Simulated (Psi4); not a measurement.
# Si4H10 (SMILES [SiH3][SiH]([SiH3])[SiH3]): M06-L/6-31G(d) (spherical functions)

What is the vertical ionisation energy of Si4H10 at M06-L/6-31G* (spherical functions)? 

The calculation is run with Psi4 1.11.

4 further runs of the same task are left out: 3 that didn't finish, 1 set aside as unsound or not needed. Runs told in other sessions of the task aren't counted.

## (1) The system as given

Si4H10: 14 atoms, total charge 0, spin state singlet. SMILES: `[SiH3][SiH]([SiH3])[SiH3]`. The coordinates come from a PBE0-D4/def2-TZVP relaxation.

Bond lengths: Si1–Si2 2.337 Å, Si2–Si3 2.337 Å, Si2–Si4 2.337 Å, Si1–H5 1.488 Å, Si1–H6 1.488 Å, Si1–H7 1.488 Å, Si2–H8 1.492 Å, Si3–H9 1.488 Å, Si3–H10 1.488 Å, Si3–H11 1.488 Å, Si4–H12 1.488 Å, Si4–H13 1.488 Å, Si4–H14 1.488 Å. Some angles: Si1–Si2–Si3 109.6°, Si1–Si2–Si4 109.6°, Si3–Si2–Si4 109.6°, Si1–Si2–H8 109.3°, Si3–Si2–H8 109.3°, Si4–Si2–H8 109.3°, Si2–Si1–H5 110.8°, Si2–Si1–H6 110.8°, Si2–Si1–H7 109.2°, Si2–Si3–H9 109.2°.

## (2) Energy and gradient at M06-L/6-31G(d) (spherical functions)

The input, calc.in:

```
memory 2.2 GB

molecule {
  0 1
  Si
  Si 1 R2
  Si 2 R3 1 A3
  Si 2 R4 3 A4 1 D4
  H 1 R5 2 A5 3 D5
  H 1 R6 5 A6 2 D6
  H 1 R7 6 A7 5 D7
  H 2 R8 3 A8 4 D8
  H 3 R9 2 A9 8 D9
  H 3 R10 9 A10 2 D10
  H 3 R11 10 A11 9 D11
  H 4 R12 2 A12 8 D12
  H 4 R13 12 A13 2 D13
  H 4 R14 12 A14 13 D14

  R2 = 2.337303
  R3 = 2.337298
  A3 = 109.62419
  R4 = 2.337299
  A4 = 109.62261
  D4 = 120.3715
  R5 = 1.487766
  A5 = 110.7972
  D5 = 179.9819
  R6 = 1.487761
  A6 = 108.76795
  D6 = -122.01748
  R7 = 1.487903
  A7 = 108.62146
  D7 = 118.06051
  R8 = 1.492447
  A8 = 109.31445
  D8 = 119.8178
  R9 = 1.487891
  A9 = 109.17894
  D9 = -179.98943
  R10 = 1.487765
  A10 = 108.62252
  D10 = 120.92584
  R11 = 1.487765
  A11 = 108.76803
  D11 = -118.06135
  R12 = 1.487763
  A12 = 110.79433
  D12 = -60.36219
  R13 = 1.487888
  A13 = 108.62368
  D13 = 119.91371
  R14 = 1.487762
  A14 = 108.76732
  D14 = 118.06037
  symmetry c1
  no_reorient
  no_com
}

set puream true
set e_convergence 1e-09
set d_convergence 1e-08
set scf_type pk
set dft_radial_points 99
set dft_spherical_points 590

e_tot, wfn = gradient("m06-l/6-31G*", return_wfn=True)
oeprop(wfn, "WIBERG_LOWDIN_INDICES", "MAYER_INDICES", "MULLIKEN_CHARGES", title="M06-L")
print_variables()
```

On the command line:

```
$ psi4 -n 1 calc.in calc.out
```

calc.out:

```text
[...]
  Running in c1 symmetry.
[...]
  Nuclear repulsion =  328.836277362525720
[...]
  Multiplicity = 1
[...]
  Nalpha       = 33
  Nbeta        = 33
[...]
    Number of basis functions: 92
[...]
   @RKS iter   1: -1163.80310682849290   -6.05931e-01   3.47727e-03 DIIS/ADIIS
[...]
   @RKS iter  10: -1163.89504397487485   -1.11413e-11   3.78942e-09 DIIS
[...]
    Orbital Energies [Eh]
    ---------------------
    Doubly Occupied:
       1A    -65.812530     2A    -65.812517     3A    -65.812500
       4A    -65.802240     5A     -5.238530     6A     -5.238518
       7A     -5.238504     8A     -5.229518     9A     -3.547289
      10A     -3.547278    11A     -3.547266    12A     -3.547029
      13A     -3.547018    14A     -3.547006    15A     -3.546990
      16A     -3.546979    17A     -3.546968    18A     -3.538011
      19A     -3.538010    20A     -3.537901    21A     -0.553510
      22A     -0.505783    23A     -0.505771    24A     -0.439003
      25A     -0.345096    26A     -0.335510    27A     -0.335490
      28A     -0.327624    29A     -0.327599    30A     -0.324598
      31A     -0.299180    32A     -0.261741    33A     -0.261729
[...]
  @RKS Final Energy: -1163.89504397487485
   => Energetics <=
    Nuclear Repulsion Energy =            328.8362773625257205
    One-Electron Energy =               -2267.0951784310927906
    Two-Electron Energy =                 861.8145893953389987
    DFT Exchange-Correlation Energy =     -87.4507323016468519
    Empirical Dispersion Energy =           0.0000000000000000
    VV10 Nonlocal Energy =                  0.0000000000000000
    Total Energy =                      -1163.8950439748748522
[...]
 Multipole Moments:
 ------------------------------------------------------------------------------------
     Multipole            Electronic (a.u.)      Nuclear  (a.u.)        Total (a.u.)
 ------------------------------------------------------------------------------------
 L = 1.  Multiply by 2.5417464519 to convert [e a0] to [Debye]
 Dipole X            :          0.9472102           -0.9085062            0.0387040
 Dipole Y            :          0.5427342           -0.5207552            0.0219791
 Dipole Z            :          0.3826705           -0.3670962            0.0155743
 Magnitude           :                                                    0.0471554
[...]
  -Total Gradient:
     Atom            X                  Y                   Z
    ------   -----------------  -----------------  -----------------
       1       -0.000517005535    -0.000291521378    -0.000091737007
       2        0.000394139299     0.000224121611     0.000164935349
       3       -0.000499365686    -0.000211884129    -0.000254025510
       4       -0.000417809583    -0.000375153287    -0.000247813689
       5        0.000131643503     0.001881793826    -0.000288532004
       6        0.001677359318    -0.000856687768    -0.000281110227
       7       -0.001497576339    -0.000849317192    -0.000430912724
       8        0.001051690098     0.000603852139     0.000427129659
       9       -0.001469174427    -0.000698823496    -0.000657623005
      10        0.000130857034     0.000359034211     0.001862606968
      11        0.001691334177    -0.000550920914    -0.000708661994
      12        0.000389795165    -0.000081491168     0.001877674884
[...]
  Mulliken Charges: (a.u.)
   Center  Symbol    Alpha    Beta     Spin     Total
       1    SI     6.83660  6.83660  0.00000  0.32680
       2    SI     7.06939  7.06939  0.00000 -0.13877
       3    SI     6.83675  6.83675  0.00000  0.32650
       4    SI     6.83647  6.83647  0.00000  0.32705
       5     H     0.54356  0.54356  0.00000 -0.08713
       6     H     0.54358  0.54358  0.00000 -0.08715
       7     H     0.54294  0.54294  0.00000 -0.08587
       8     H     0.53059  0.53059  0.00000 -0.06119
       9     H     0.54290  0.54290  0.00000 -0.08581
      10     H     0.54354  0.54354  0.00000 -0.08707
      11     H     0.54355  0.54355  0.00000 -0.08709
[...]
```

Wall time 45 s (1 thread of Intel Xeon 6975P-C (Granite Rapids), shared host); peak memory 1.4 GiB.

## (3) The doublet cation at the same level

The input, input.json:

```json
{
 "schema_name": "qcschema_input",
 "schema_version": 1,
 "molecule": {
  "schema_name": "qcschema_molecule",
  "schema_version": 2,
  "symbols": ["Si", "Si", "Si", "Si", "H", "H", "H", "H", "H", "H", "H", "H", "H", "H"],
  "geometry": [-2.99823947, 0.84994212, -2.77453369, -0.82713312, -0.06296567, 0.96198398, 2.12405216, 3.12020239, 1.77840236, 1.24729483, -3.94181752, 0.56215573, -4.89212299, -1.1488212, -3.34243419, -4.32276741, 3.32227081, -2.58081787, -1.16339099, 0.97859467, -4.90117478, -2.66360677, -0.20250305, 3.09788473, 3.95143622, 3.2546753, -0.35426696, 3.5438223, 2.58221626, 4.14466072, 0.85534674, 5.61624715, 2.03238155, 2.65417703, -4.56841291, 2.91426004, 3.07789143, -3.79485352, -1.56692311, -0.58675996, -6.00475594, 0.02844038],
  "molecular_charge": 1,
  "molecular_multiplicity": 2,
  "fix_symmetry": "c1"
 },
 "driver": "gradient",
 "model": {
  "method": "m06-l",
  "basis": "6-31G*"
 },
 "keywords": {
  "reference": "uks",
  "puream": true,
  "e_convergence": 1e-09,
  "d_convergence": 1e-08,
  "scf_type": "pk",
  "dft_radial_points": 99,
  "dft_spherical_points": 590,
  "maxiter": 100,
  "scf_properties": ["WIBERG_LOWDIN_INDICES", "QUADRUPOLE", "MAYER_INDICES"]
 }
}
```

On the command line:

```
$ psi4 --qcschema input.json -n 1 --memory 2200MB
```

stdout (excerpt; [...] marks lines left out):

```text
[...]
  Running in c1 symmetry.
[...]
  Nuclear repulsion =  328.836297863408276
[...]
  Multiplicity = 2
[...]
  Nalpha       = 33
  Nbeta        = 32
[...]
    Number of basis functions: 92
[...]
   @UKS iter   1: -1163.50409116743003   -3.06915e-01   2.34011e-03 ADIIS/DIIS
[...]
   @UKS iter  31: -1163.54142640088048   -1.65983e-11   4.64254e-09 DIIS
[...]
   @S^2 Observed:                7.534923113E-01
[...]
  @UKS Final Energy: -1163.54142640088048
   => Energetics <=
    Nuclear Repulsion Energy =            328.8362978634082765
    One-Electron Energy =               -2254.4661848063178695
    Two-Electron Energy =                 849.2356465210797296
    DFT Exchange-Correlation Energy =     -87.1471859790503913
    Empirical Dispersion Energy =           0.0000000000000000
    VV10 Nonlocal Energy =                  0.0000000000000000
    Total Energy =                      -1163.5414264008804821
  UHF NO Occupations:
  HONO-2 :   31  A 1.9997242
  HONO-1 :   32  A 1.9990853
[...]
 Multipole Moments:
[...]
  -Total Gradient:
     Atom            X                  Y                   Z
    ------   -----------------  -----------------  -----------------
       1        0.011647959684     0.013627882832     0.027928085040
       2        0.024386116311    -0.027489084974    -0.013809243907
       3       -0.031079714842    -0.005324788324    -0.010074264223
       4       -0.029610018828     0.040625436663     0.013095515438
       5       -0.003942824834    -0.003538246021    -0.002851849620
       6       -0.003703333151     0.000479331663    -0.010078451648
       7       -0.000681846381     0.001146018411    -0.006951314911
       8       -0.003329963553    -0.000734462429     0.004119665865
       9        0.005689382653     0.004020887656    -0.001247639530
      10        0.004145773655     0.000044752666     0.004329783642
      11        0.008797075050     0.006048049763     0.001038179124
      12        0.006097607645    -0.010950184679    -0.000737316742
[...]
```

It took 2.3 min on 1 thread of Intel Xeon 6975P-C (Granite Rapids), shared host; peak memory 1.4 GiB.

## (4) Summary of results

Level: M06-L/6-31G* (spherical functions).

```
                                          quantity           value
                      singlet Si4H10: total energy  -1163.89504 Eh
                     singlet Si4H10: dipole moment          0.12 D
                       singlet Si4H10: HOMO energy        -7.12 eV
                       singlet Si4H10: LUMO energy        -0.37 eV
                     singlet Si4H10: HOMO–LUMO gap         6.75 eV
          singlet Si4H10: largest force on an atom      0.099 eV/Å
                      doublet cation: total energy  -1163.54143 Eh
doublet cation: HOMO energy (highest over α and β)       -12.11 eV
 doublet cation: LUMO energy (lowest over α and β)       -12.05 eV
                              doublet cation: ⟨S²⟩           0.753
          doublet cation: largest force on an atom      2.671 eV/Å
vertical ionisation energy (to the doublet cation)        9.622 eV
```

**Reading.** Removing an electron at fixed nuclei costs 9.62 eV (222 kcal/mol). −ε(HOMO) before ionisation, 7.12 eV, is 2.50 eV below this ionisation energy. 
